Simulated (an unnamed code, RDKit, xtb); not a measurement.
**Isomers of C5H5ClFN, a sample narrowed down**

A sample of isomers of C5H5ClFN is drawn. Aim: find which of them has the lowest free energy at 298.15 K, then its properties. The sample is small against all isomers, and the most stable one of this formula need not be in it.

Plan: many cheap relaxations first (GFN2-xTB), then density-functional screening, relaxation at r2SCAN-D4/def2-SVP, vibrations (at GFN2-xTB) and a final energy. The numbers are computed, not measured.

### Step 1. Drawing up candidates

Isomers were taken from a list of plausible structures; this is a sample, not all of them. That gives 14 candidates.

```tsv
label	SMILES	spin
c061	FCc1[nH]ccc1Cl	singlet
c134	N=C1CC(=C(F)Cl)C1	singlet
c226	N#C[C@@]1(F)CC[C@H]1Cl	singlet
c275	N=C/C=C/C(F)=C/Cl	singlet
c355	N#CC/C=C(\F)CCl	singlet
c517	Cc1c[nH]c(F)c1Cl	singlet
c538	Cn1ccc(F)c1Cl	singlet
c554	C[C@H](Cl)/C(C#N)=C/F	singlet
c634	C[C@H](C#N)/C=C(\F)Cl	singlet
c711	C=C(C#N)[C@H](F)CCl	singlet
c771	N#CCC/C(F)=C\Cl	singlet
c887	N#C[C@@H]1[C@H](Cl)C[C@@H]1F	singlet
c937	C/C(Cl)=C(/C#N)CF	singlet
c988	C/C(=C\Cl)[C@H](F)C#N	singlet
```

Candidates are built by distance geometry, with a force field where one applies, in up to four conformers (letters a to d).

### Step 2. Cheap relaxation of all starts

All 26 starts are relaxed the same way. One of them, c711c (taken from a list of plausible isomers, embedded by distance geometry and MMFF94), in full:

start.xyz

```xyz
13
c711c
C      0.792204     1.548164    -1.006012
C      1.182670     1.387262     0.290474
C      2.003890     2.383831     0.889335
C      0.852100     0.165359     1.099336
C     -0.346406     0.327426     2.008990
Cl     0.041095     1.268974     3.477475
F      0.560462    -0.905498     0.256969
N      2.693946     3.159303     1.377018
H      1.051317     2.387552    -1.524789
H      0.200343     0.775337    -1.450242
H      1.725562    -0.194014     1.671710
H     -1.196149     0.807168     1.534481
H     -0.666054    -0.684997     2.415694
```

Started as:

```
$ xtb start.xyz --gfn 2 --opt
```

Standard output (excerpt; [...] marks lines left out):

```text
* xtb version 6.7.1
[...]
          :  # basis functions                  43          :
[...]
          :  # electrons                        44          :
[...]
          :  Hamiltonian                  GFN2-xTB          :
[...]
          :  net charge                          0          :
          :  unpaired electrons                  0          :
[...]
   *** convergence criteria satisfied after 13 iterations ***
[...]
   *** GEOMETRY OPTIMIZATION CONVERGED AFTER 12 ITERATIONS ***
[...]
   *** convergence criteria satisfied after 3 iterations ***
[...]
         ::                     SUMMARY                     ::
         :::::::::::::::::::::::::::::::::::::::::::::::::::::
         :: total energy             -25.385485643199 Eh    ::
         :: gradient norm              0.000705408094 Eh/a0 ::
         :: HOMO-LUMO gap              3.803611236258 eV    ::
         ::.................................................::
         :: SCC energy               -25.690610362601 Eh    ::
         :: -> isotropic ES            0.026020319284 Eh    ::
         :: -> anisotropic ES          0.000396314175 Eh    ::
         :: -> anisotropic XC          0.019956398143 Eh    ::
         :: -> dispersion             -0.010032127650 Eh    ::
         :: repulsion energy           0.305124719402 Eh    ::
         :: add. restraining           0.000000000000 Eh    ::
         :: total charge               0.000000000000 e     ::
         :::::::::::::::::::::::::::::::::::::::::::::::::::::
[...]
        22        2.0000           -0.4326943             -11.7742 (HOMO)
        23                         -0.2929142              -7.9706 (LUMO)
[...]
     #   Z          covCN         q      C6AA      α(0)
     1   6          2.855    -0.062    29.538     8.908
     2   6          2.941     0.018    27.617     8.619
     3   6          1.914     0.115    28.257     8.585
     4   6          3.696     0.148    18.351     6.128
     5   6          3.716     0.018    20.386     6.450
     6  17          0.919    -0.177   104.708    15.655
     7   9          0.786    -0.244    11.699     4.040
     8   7          0.911    -0.204    25.434     7.294
     9   1          0.926     0.069     2.098     2.265
    10   1          0.926     0.078     2.001     2.212
    11   1          0.923     0.070     2.088     2.260
    12   1          0.925     0.083     1.950     2.184
    13   1          0.925     0.089     1.892     2.151
[...]
     #   Z sym  total        # sym  WBO       # sym  WBO       # sym  WBO
 ---------------------------------------------------------------------------
     1   6      3.984 --     2      1.854     9      0.974    10      0.970
                             8      0.124
     2   6      3.988 --     1      1.854     3      1.086     4      0.972
     3   6      3.950 --     8      2.814     2      1.086
     4   6      3.906 --     5      0.981     2      0.972    11      0.954
                             7      0.931
     5   6      3.942 --     4      0.981    12      0.975    13      0.972
                             6      0.966
     6  17      1.015 --     5      0.966
     7   9      1.013 --     4      0.931
     8   7      3.016 --     3      2.814     1      0.124
     9   1      0.995 --     1      0.974
    10   1      0.994 --     1      0.970
[...]
molecular dipole:
                 x           y           z       tot (Debye)
 q only:       -0.573      -0.456      -0.607
   full:       -0.783      -0.637      -0.647       3.047
molecular quadrupole (traceless):
[...]
          | TOTAL ENERGY              -25.385485643199 Eh   |
          | GRADIENT NORM               0.000705408094 Eh/α |
          | HOMO-LUMO GAP               3.803611236258 eV   |
           -------------------------------------------------
[...]
```

### Step 3. What the search left

26 of the 26 relaxations converged; 2 ended on a minimum already found. 24 distinct structures remain, the lowest 22 here:

```tsv
label	start	SMILES after	spin	energy (kcal/mol)
c538a	drawn	Cn1ccc(F)c1Cl	singlet	0.0
c517a	drawn	Cc1c[nH]c(F)c1Cl	singlet	0.7
c061a	drawn	FCc1[nH]ccc1Cl	singlet	1.0
c887a	drawn	N#C[C@@H]1[C@H](Cl)C[C@@H]1F	singlet	35.9
c937a	drawn	C/C(Cl)=C(/C#N)CF	singlet	36.9
c226a	drawn	N#C[C@@]1(F)CC[C@H]1Cl	singlet	37.4
c771b	drawn	N#CCC/C(F)=C\Cl	singlet	40.5
c771a	drawn	N#CCC/C(F)=C\Cl	singlet	40.7
c771c	drawn	N#CCC/C(F)=C\Cl	singlet	41.1
c134a	drawn	N=C1CC(=C(F)Cl)C1	singlet	41.2
c634a	drawn	C[C@H](C#N)/C=C(\F)Cl	singlet	41.4
c554a	drawn	C[C@H](Cl)/C(C#N)=C/F	singlet	42.4
c554b	drawn	C[C@H](Cl)/C(C#N)=C/F	singlet	42.7
c634b	drawn	C[C@H](C#N)/C=C(\F)Cl	singlet	43.3
c355a	drawn	N#CC/C=C(\F)CCl	singlet	43.6
c355b	drawn	N#CC/C=C(\F)CCl	singlet	44.0
c988a	drawn	C/C(=C\Cl)[C@H](F)C#N	singlet	44.9
c988b	drawn	C/C(=C\Cl)[C@H](F)C#N	singlet	45.8
c711c	drawn	C=C(C#N)[C@H](F)CCl	singlet	47.6
c711a	drawn	C=C(C#N)[C@H](F)CCl	singlet	47.9
c711b	drawn	C=C(C#N)[C@H](F)CCl	singlet	48.3
c711d	drawn	C=C(C#N)[C@H](F)CCl	singlet	50.3
```

### Step 4. Second filter: single points

A choice of the minima (the low ones first, few conformers of a pattern, up to a cap) and the lowest that fell apart get a single point at r2SCAN-D4/def2-SVP on the tight-binding geometry, and one at HF/STO-3G for comparison. The lowest singlets are also tried as triplets at the same geometry (label ending in t). The first, c538a:

input.yaml

```yaml
crystal:
  periodic: [false, false, false]
  atoms:
    - {symbol: C, position_ang: [0.139066, 2.931923, -0.502218]}
    - {symbol: C, position_ang: [-0.485057, 0.710615, -1.455441]}
    - {symbol: C, position_ang: [0.020819, -0.563040, -1.441510]}
    - {symbol: C, position_ang: [1.195501, -0.507497, -0.673051]}
    - {symbol: C, position_ang: [1.362595, 0.787990, -0.247079]}
    - {symbol: Cl, position_ang: [2.585504, 1.501340, 0.715158]}
    - {symbol: F, position_ang: [2.011438, -1.536713, -0.402251]}
    - {symbol: N, position_ang: [0.324816, 1.526748, -0.733580]}
    - {symbol: H, position_ang: [0.987718, 3.495857, -0.893544]}
    - {symbol: H, position_ang: [-0.769734, 3.257622, -1.002961]}
    - {symbol: H, position_ang: [0.054482, 3.132920, 0.567407]}
    - {symbol: H, position_ang: [-1.367128, 1.088548, -1.931448]}
    - {symbol: H, position_ang: [-0.384358, -1.432482, -1.914866]}
basis:
  gaussian: {orbitals: def2-SVP}
hamiltonian: {xc: r2scan, dispersion: d4}
scf: {lower_state_search: "off"}
```

Started as:

```
$ dft run input.yaml --threads 4 --pin off --max-ram 7830MiB --events-out events.jsonl --progress --plain --runs-dir runs
```

Standard output (excerpt; [...] marks lines left out):

```text
Warning: RAYON_NUM_THREADS=4 ignored (pool sized by the plan → 4); use --threads N
Functional definition: r2SCAN
  name "r2SCAN"
[...]
1595 factors; their error is unknown
[...]
mean field -21978.33406353 eV, -807.6888793848 hartree, gradient 6.8e-6 eV, S^2 0.000000; 0 other end points of the search recorded, 0 dependent functions left out
reference -21978.33407214 eV, -807.6888797011 hartree; 34, 34 occupied and 107, 107 virtual orbitals, 1595 factors
Total energy: -21978.43083855 eV, -807.6924358011 hartree
Checks for a lower state left out: stability, starts, cluster_reference, orbital_swaps, neighbouring_geometries, increment
```

Run time: 2.4 s. Hardware: 4 threads of Arm Neoverse V1, shared host; peak memory 0.19 GiB.

Relative energies in kcal/mol, each column from its lowest structure that stays in one piece:

```tsv
label	SMILES	spin	GFN2-xTB	HF/STO-3G	r2SCAN-D4/def2-SVP
c061a	FCc1[nH]ccc1Cl	singlet	1.0	6.8	0.0
c517a	Cc1c[nH]c(F)c1Cl	singlet	0.7	0.0	0.2
c538a	Cn1ccc(F)c1Cl	singlet	0.0	5.5	6.8
c887a	N#C[C@@H]1[C@H](Cl)C[C@@H]1F	singlet	35.9	0.4	26.5
c061at	FCc1[nH]ccc1Cl	triplet	–	–	99.0
c517at	Cc1c[nH]c(F)c1Cl	triplet	–	–	101.0
c538at	Cn1ccc(F)c1Cl	triplet	–	–	104.6
```

### Step 5. Relaxing the best candidates

3 candidates are relaxed at r2SCAN-D4/def2-SVP (chosen among the lowest in one piece). The first, c061a:

input.yaml

```yaml
basis:
  gaussian: {orbitals: def2-SVP}
crystal:
  periodic: [false, false, false]
  atoms:
    - {symbol: C, position_ang: [-1.233569, 0.759681, 1.649309]}
    - {symbol: C, position_ang: [-0.490842, 1.637833, 0.698532]}
    - {symbol: C, position_ang: [0.847761, 2.169362, -0.994305]}
    - {symbol: C, position_ang: [0.406418, 3.349890, -0.460539]}
    - {symbol: C, position_ang: [-0.442194, 3.009464, 0.611945]}
    - {symbol: Cl, position_ang: [-1.279541, 4.095672, 1.643368]}
    - {symbol: F, position_ang: [-0.975875, -0.560801, 1.370328]}
    - {symbol: N, position_ang: [0.303170, 1.145885, -0.290044]}
    - {symbol: H, position_ang: [-2.318036, 0.901540, 1.565852]}
    - {symbol: H, position_ang: [-0.923473, 0.937507, 2.686038]}
    - {symbol: H, position_ang: [0.449501, 0.162377, -0.451974]}
    - {symbol: H, position_ang: [1.506088, 1.992339, -1.820097]}
    - {symbol: H, position_ang: [0.649599, 4.340608, -0.783711]}
hamiltonian: {xc: r2scan, dispersion: d4}
scf: {lower_state_search: "off"}
relax: {f_tol: 0.006}
```

Started as:

```
$ dft run input.yaml --threads 4 --pin off --max-ram 7830MiB --events-out events.jsonl --progress --plain --runs-dir runs
```

Standard output:

```text
Warning: RAYON_NUM_THREADS=4 ignored (pool sized by the plan → 4); use --threads N
The last accepted step is kept in runs//last_step.txt (removed where the run ends without a failure and the disk answers)
[... 2 set-up lines as earlier in the session ...]
  parameter k0 = 0.174
  parameter k1 = 0.065
  parameter a1 = 4.9479
  exchange = r2scan_x(k0 = k0, k1 = k1, a1 = a1)
  correlation = r2scan_c
these checks for a lower state are left out or cut short: stability, starts, cluster_reference, orbital_swaps, neighbouring_geometries, increment
1595 factors; their error is unknown
mean field evaluation 1: about -21970.1335 eV, gradient 5.8e1 eV
mean field evaluation 2: about -21962.9171 eV, gradient 8.0e1 eV
mean field evaluation 4: about -21978.6970 eV, gradient 4.0e0 eV
mean field evaluation 8: about -21978.7327 eV, gradient 2.0e-1 eV
mean field evaluation 16: about -21978.6327 eV, gradient 1.3e-3 eV
mean field -21978.63265969 eV, -807.6998525913 hartree, gradient 8.2e-6 eV, S^2 0.000000; 0 other end points of the search recorded, 0 dependent functions left out
the calculation of the forces begins
reference -21978.63266903 eV, -807.6998529346 hartree; 34, 34 occupied and 107, 107 virtual orbitals, 1595 factors
relax step   1: F+E_penalty+E_count = -21978.72754849 eV  Δ(F+E_penalty+E_count) = +0.000e0 eV  max|allowed force component| = 6.182e-1 eV/Å  Δτ_max = 0.0000 Å  (19 SCF iters, accepted)
these checks for a lower state are left out or cut short: stability, starts, cluster_reference, orbital_swaps, neighbouring_geometries, increment
1595 factors; their error is unknown
mean field -21978.68088602 eV, -807.7016248761 hartree, gradient 2.5e-6 eV, S^2 0.000000; 0 other end points of the search recorded, 0 dependent functions left out
the calculation of the forces begins
reference -21978.68089538 eV, -807.7016252202 hartree; 34, 34 occupied and 107, 107 virtual orbitals, 1595 factors
relax step   2: F+E_penalty+E_count = -21978.77563046 eV  Δ(F+E_penalty+E_count) = -4.808e-2 eV  max|allowed force component| = 2.139e-1 eV/Å  Δτ_max = 0.0271 Å  (21 SCF iters, accepted)
these checks for a lower state are left out or cut short: stability, starts, cluster_reference, orbital_swaps, neighbouring_geometries, increment
1595 factors; their error is unknown
mean field evaluation 32: about -21978.7880 eV, gradient 4.1e-3 eV
mean field -21978.68618467 eV, -807.7018195980 hartree, gradient 2.5e-6 eV, S^2 0.000000; 0 other end points of the search recorded, 0 dependent functions left out
the calculation of the forces begins
reference -21978.68619405 eV, -807.7018199427 hartree; 34, 34 occupied and 107, 107 virtual orbitals, 1595 factors
relax step   3: F+E_penalty+E_count = -21978.78084120 eV  Δ(F+E_penalty+E_count) = -5.211e-3 eV  max|allowed force component| = 7.082e-2 eV/Å  Δτ_max = 0.0165 Å  (22 SCF iters, accepted)
[... from here on, the SCF cycles and remarks between the steps are left out ...]
relax step   4: F+E_penalty+E_count = -21978.78091324 eV  Δ(F+E_penalty+E_count) = -7.204e-5 eV  max|allowed force component| = 5.425e-2 eV/Å  Δτ_max = 0.0089 Å  (21 SCF iters, accepted)
relax step   5: F+E_penalty+E_count = -21978.78123179 eV  Δ(F+E_penalty+E_count) = -3.185e-4 eV  max|allowed force component| = 1.828e-2 eV/Å  Δτ_max = 0.0053 Å  (22 SCF iters, accepted)
relax step   6: F+E_penalty+E_count = -21978.78126077 eV  Δ(F+E_penalty+E_count) = -2.898e-5 eV  max|allowed force component| = 1.226e-2 eV/Å  Δτ_max = 0.0017 Å  (23 SCF iters, accepted)
relax step   7: F+E_penalty+E_count = -21978.78127181 eV  Δ(F+E_penalty+E_count) = -1.104e-5 eV  max|allowed force component| = 5.783e-3 eV/Å  Δτ_max = 0.0018 Å  (23 SCF iters, accepted)
relax step   8: F+E_penalty+E_count = -21978.78127890 eV  Δ(F+E_penalty+E_count) = -7.095e-6 eV  max|allowed force component| = 5.872e-3 eV/Å  Δτ_max = 0.0020 Å  (23 SCF iters, accepted)
relax step   9: F+E_penalty+E_count = -21978.78130563 eV  Δ(F+E_penalty+E_count) = -2.673e-5 eV  max|allowed force component| = 1.727e-2 eV/Å  Δτ_max = 0.0082 Å  (22 SCF iters, accepted)
relax step  10: F+E_penalty+E_count = -21978.78140989 eV  Δ(F+E_penalty+E_count) = -1.043e-4 eV  max|allowed force component| = 9.028e-2 eV/Å  Δτ_max = 0.0578 Å  (20 SCF iters, accepted)
relax step  11: F+E_penalty+E_count = -21978.78179846 eV  Δ(F+E_penalty+E_count) = -3.886e-4 eV  max|allowed force component| = 8.832e-2 eV/Å  Δτ_max = 0.0145 Å  (21 SCF iters, accepted)
relax step  12: F+E_penalty+E_count = -21978.76796179 eV  Δ(F+E_penalty+E_count) = +1.384e-2 eV  max|allowed force component| = 7.275e-1 eV/Å  Δτ_max = 0.1962 Å  (27 SCF iters, rejected (line search))
relax step  13: F+E_penalty+E_count = -21978.78636839 eV  Δ(F+E_penalty+E_count) = -4.570e-3 eV  max|allowed force component| = 6.029e-2 eV/Å  Δτ_max = 0.0981 Å  (20 SCF iters, accepted)
relax step  14: F+E_penalty+E_count = -21978.78982392 eV  Δ(F+E_penalty+E_count) = -3.456e-3 eV  max|allowed force component| = 1.998e-1 eV/Å  Δτ_max = 0.0968 Å  (20 SCF iters, accepted)
relax step  15: F+E_penalty+E_count = -21978.79149502 eV  Δ(F+E_penalty+E_count) = -1.671e-3 eV  max|allowed force component| = 2.952e-1 eV/Å  Δτ_max = 0.0798 Å  (20 SCF iters, accepted)
relax step  16: F+E_penalty+E_count = -21978.79337119 eV  Δ(F+E_penalty+E_count) = -1.876e-3 eV  max|allowed force component| = 3.491e-1 eV/Å  Δτ_max = 0.0893 Å  (20 SCF iters, accepted)
relax step  17: F+E_penalty+E_count = -21978.80436309 eV  Δ(F+E_penalty+E_count) = -1.099e-2 eV  max|allowed force component| = 1.746e-1 eV/Å  Δτ_max = 0.0774 Å  (20 SCF iters, accepted)
relax step  18: F+E_penalty+E_count = -21978.81152932 eV  Δ(F+E_penalty+E_count) = -7.166e-3 eV  max|allowed force component| = 9.602e-2 eV/Å  Δτ_max = 0.1422 Å  (20 SCF iters, accepted)
relax step  19: F+E_penalty+E_count = -21978.81193947 eV  Δ(F+E_penalty+E_count) = -4.101e-4 eV  max|allowed force component| = 9.161e-2 eV/Å  Δτ_max = 0.0067 Å  (22 SCF iters, accepted)
relax step  20: F+E_penalty+E_count = -21978.80698225 eV  Δ(F+E_penalty+E_count) = +4.957e-3 eV  max|allowed force component| = 4.066e-1 eV/Å  Δτ_max = 0.1902 Å  (19 SCF iters, rejected (line search))
relax step  21: F+E_penalty+E_count = -21978.81444093 eV  Δ(F+E_penalty+E_count) = -2.501e-3 eV  max|allowed force component| = 1.420e-1 eV/Å  Δτ_max = 0.0950 Å  (20 SCF iters, accepted)
relax step  22: F+E_penalty+E_count = -21978.81511019 eV  Δ(F+E_penalty+E_count) = -6.693e-4 eV  max|allowed force component| = 1.055e-1 eV/Å  Δτ_max = 0.0688 Å  (20 SCF iters, accepted)
relax step  23: F+E_penalty+E_count = -21978.81597754 eV  Δ(F+E_penalty+E_count) = -8.674e-4 eV  max|allowed force component| = 1.127e-1 eV/Å  Δτ_max = 0.0381 Å  (20 SCF iters, accepted)
relax step  24: F+E_penalty+E_count = -21978.81756832 eV  Δ(F+E_penalty+E_count) = -1.591e-3 eV  max|allowed force component| = 2.929e-2 eV/Å  Δτ_max = 0.0755 Å  (20 SCF iters, accepted)
relax step  25: F+E_penalty+E_count = -21978.81778361 eV  Δ(F+E_penalty+E_count) = -2.153e-4 eV  max|allowed force component| = 1.603e-2 eV/Å  Δτ_max = 0.0098 Å  (22 SCF iters, accepted)
relax step  26: F+E_penalty+E_count = -21978.81787081 eV  Δ(F+E_penalty+E_count) = -8.720e-5 eV  max|allowed force component| = 1.843e-2 eV/Å  Δτ_max = 0.0225 Å  (21 SCF iters, accepted)
relax step  27: F+E_penalty+E_count = -21978.81792016 eV  Δ(F+E_penalty+E_count) = -4.936e-5 eV  max|allowed force component| = 1.951e-2 eV/Å  Δτ_max = 0.0060 Å  (22 SCF iters, accepted)
relax step  28: F+E_penalty+E_count = -21978.81794548 eV  Δ(F+E_penalty+E_count) = -2.532e-5 eV  max|allowed force component| = 3.817e-3 eV/Å  Δτ_max = 0.0061 Å  (22 SCF iters, accepted)
these checks for a lower state are left out or cut short: stability, starts, cluster_reference, orbital_swaps, neighbouring_geometries, increment
1595 factors; their error is unknown
mean field -21978.72318901 eV, -807.7031794823 hartree, gradient 2.5e-6 eV, S^2 0.000000; 0 other end points of the search recorded, 0 dependent functions left out
the calculation of the forces begins
reference -21978.72319815 eV, -807.7031798184 hartree; 34, 34 occupied and 107, 107 virtual orbitals, 1595 factors
relax step  29: F+E_penalty+E_count = -21978.81795481 eV  Δ(F+E_penalty+E_count) = -9.332e-6 eV  max|allowed force component| = 3.737e-3 eV/Å  Δτ_max = 0.0094 Å  (22 SCF iters, accepted)
Total energy: -21978.81796396 eV, -807.7066623976 hartree
Atom 0 at    -1.267838     0.734907     1.614518 Å, force    -0.000174    -0.002089     0.002096 eV/Å
Atom 1 at    -0.525648     1.624202     0.696101 Å, force     0.002011     0.001741    -0.001479 eV/Å
Atom 2 at     0.752028     2.178735    -1.078702 Å, force    -0.000781     0.001065     0.001883 eV/Å
Atom 3 at     0.487467     3.356583    -0.400004 Å, force    -0.001757     0.000123     0.000900 eV/Å
Atom 4 at    -0.309031     2.996927     0.718893 Å, force     0.001514     0.000149    -0.000895 eV/Å
Atom 5 at    -0.931165     4.078490     1.911651 Å, force    -0.000021    -0.000634     0.000158 eV/Å
Atom 6 at    -0.440453    -0.276537     2.102547 Å, force    -0.002878     0.003737    -0.003072 eV/Å
Atom 7 at     0.128046     1.155251    -0.420194 Å, force    -0.000979    -0.002564     0.001486 eV/Å
Atom 8 at    -2.117314     0.234543     1.113069 Å, force     0.002989     0.000198     0.001189 eV/Å
Atom 9 at    -1.654415     1.331483     2.456175 Å, force    -0.000187    -0.000991    -0.001506 eV/Å
Atom 10 at     0.215540     0.171704    -0.647173 Å, force    -0.000085     0.000283     0.000010 eV/Å
Atom 11 at     1.340368     1.998112    -1.976393 Å, force     0.000049    -0.000221    -0.000564 eV/Å
Atom 12 at     0.821420     4.356958    -0.665785 Å, force     0.000298    -0.000797    -0.000205 eV/Å
Dipole moment:    -0.013211    -0.277629    -0.496369 e Å
Checks for a lower state left out: stability, starts, cluster_reference, orbital_swaps, neighbouring_geometries, increment
```

Run time: 73 s. Hardware: 4 threads of Arm Neoverse V1, shared host; peak memory 0.2 GiB.

Energy change by step (eV): 0.0000, -0.0481, -0.0533, -0.0534, -0.0537, -0.0537, -0.0537, -0.0537, -0.0538, -0.0539, -0.0543, -0.0404, -0.0588, -0.0623, -0.0639, -0.0658, -0.0768, -0.0840, -0.0844, -0.0794, -0.0869, -0.0876, -0.0884, -0.0900, -0.0902, -0.0903, -0.0904, -0.0904, -0.0904.

After the run. Bond lengths: C1–C2 1.478 Å, C3–C4 1.385 Å, C2–C5 1.390 Å, C4–C5 1.420 Å, C5–Cl6 1.726 Å, C1–F7 1.395 Å, C2–N8 1.376 Å, C3–N8 1.368 Å, C1–H9 1.106 Å, C1–H10 1.102 Å, N8–H11 1.013 Å, C3–H12 1.088 Å, C4–H13 1.088 Å. Some angles: C1–C2–C5 131.5°, C1–C2–N8 122.5°, C5–C2–N8 106.0°, C2–C1–F7 110.8°, C3–C4–C5 106.1°, C4–C3–N8 108.3°, C2–C5–C4 108.9°, C2–C5–Cl6 125.0°, C4–C5–Cl6 126.0°, C2–N8–C3 110.6°.

(Part 1 of 2 ends here.)
